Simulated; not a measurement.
# CH5B2N: the cost of one run

All numbers are computed with an electronic-structure code through its Python package. Level of theory: B3LYP+D4/6-31G*.

### 1 Starting point

Bond lengths: N1–B2 1.463 Å, B2–B3 1.719 Å, B2–C4 1.520 Å, B3–C4 1.445 Å, N1–H5 1.075 Å, N1–H6 1.101 Å, B3–H7 1.235 Å, C4–H8 1.125 Å, C4–H9 1.167 Å. Angles (14 of 15 angles, heavy atoms first): N1–B2–B3 150.2°, N1–B2–C4 155.8°, B3–B2–C4 52.6°, B2–B3–C4 56.6°, B2–C4–B3 70.8°, B2–N1–H5 109.5°, B2–N1–H6 108.3°, B2–B3–H7 151.8°, C4–B3–H7 151.6°, B2–C4–H8 112.3°, B2–C4–H9 114.8°, B3–C4–H8 114.2°, B3–C4–H9 118.8°, H5–N1–H6 102.9°.

Input file ch5b2n.xyz:

```xyz
9

N    -0.38250    1.52870   -0.93040
B     0.05940    0.38750   -0.12850
B     1.25490   -0.78090    0.27290
C    -0.11490   -0.85640    0.72710
H    -0.84230    1.17560   -1.83570
H    -1.21670    2.01750   -0.40460
H     2.40660   -1.22350    0.21770
H    -0.72900   -1.64670    0.21300
H    -0.34690   -0.64800    1.85140
```

### 2 Script

ch5b2n.py

```python
from dataclasses import dataclass

import dft
import numpy as np


@dataclass
class RunConfig:
    basis: str = "6-31G*"
    xc: str = "B3LYP"
    dispersion: str = "d4"


settings = RunConfig()

molecule = dft.Crystal.molecule_from_extxyz("ch5b2n.xyz")

calculation = molecule.calculation()
calculation = calculation.basis(gaussian=settings.basis)
calculation = calculation.functional(settings.xc, dispersion=settings.dispersion)
symbols = [site.symbol for site in molecule.cartesian_sites]
start = np.array([site.position_ang for site in molecule.cartesian_sites], dtype=float)
data = calculation.relax(force_tolerance=0.003).run(threads=1, pin="off").report
end = np.array(data["positions_ang"])

print("bond        before    after (A)")
for i, j in [(0, 1), (0, 4), (0, 5), (1, 2), (1, 3), (2, 3), (2, 6), (3, 7), (3, 8)]:
    d0, d1 = (np.linalg.norm(xyz[i] - xyz[j]) for xyz in (start, end))
    print(f"{symbols[i]}{i}-{symbols[j]}{j}".ljust(10), f"{d0:8.4f} {d1:8.4f}")
for i, j, k in [(1, 0, 4), (1, 0, 5), (4, 0, 5), (0, 1, 2), (0, 1, 3), (2, 1, 3), (1, 2, 3), (1, 2, 6)]:
    u, v = end[i] - end[j], end[k] - end[j]
    print(f"angle {symbols[i]}{i}-{symbols[j]}{j}-{symbols[k]}{k}: {np.degrees(np.arccos(np.clip(u @ v / np.linalg.norm(u) / np.linalg.norm(v), -1, 1))):.2f} deg")

minimum = dft.Crystal.molecule()
for symbol, xyz in zip(symbols, end):
    minimum = minimum.atom(symbol, xyz.tolist())
vibrating = (
    minimum.calculation()
    .basis(gaussian=settings.basis)
    .functional(settings.xc, dispersion=settings.dispersion)
    .phonons(temperatures=(298.15, 498.15, 100))
)
vib = vibrating.run(threads=1, pin="off").report["vibrations"]
sums = vib["harmonic_sums"]
modes = [m["omega_inv_cm"] for m in sums["modes_at_gamma"] if m["rigid_motion"] == "no"]
for number, w in enumerate(modes, start=1):
    print(f"mode {number:2d} {w:9.1f} 1/cm {w / 8065.544 * 1000:8.2f} meV")
print("imaginary modes:", sum(w < 0 for w in modes), " zero-point energy:", round(sums["zero_point_energy_ev"], 4), "eV")
print("T (K)   F_vib (eV)   S_vib (meV/K)   C_vib (meV/K)")
for row in zip(sums["temperatures_k"], sums["vibrational_free_energy_ev"], vib["entropy_ev_per_k"], vib["heat_capacity_ev_per_k"]):
    print(f"{row[0]:6.1f} {row[1]:11.4f} {1000 * row[2]:13.4f} {1000 * row[3]:15.4f}")
```

### 3 Running it

Command:

```console
python ch5b2n.py
```

**Question.** How long does this script take on 1 thread of Arm Neoverse V2, shared host, and how much memory does it need?

About 1.8 min, with a peak of 0.22 GiB.
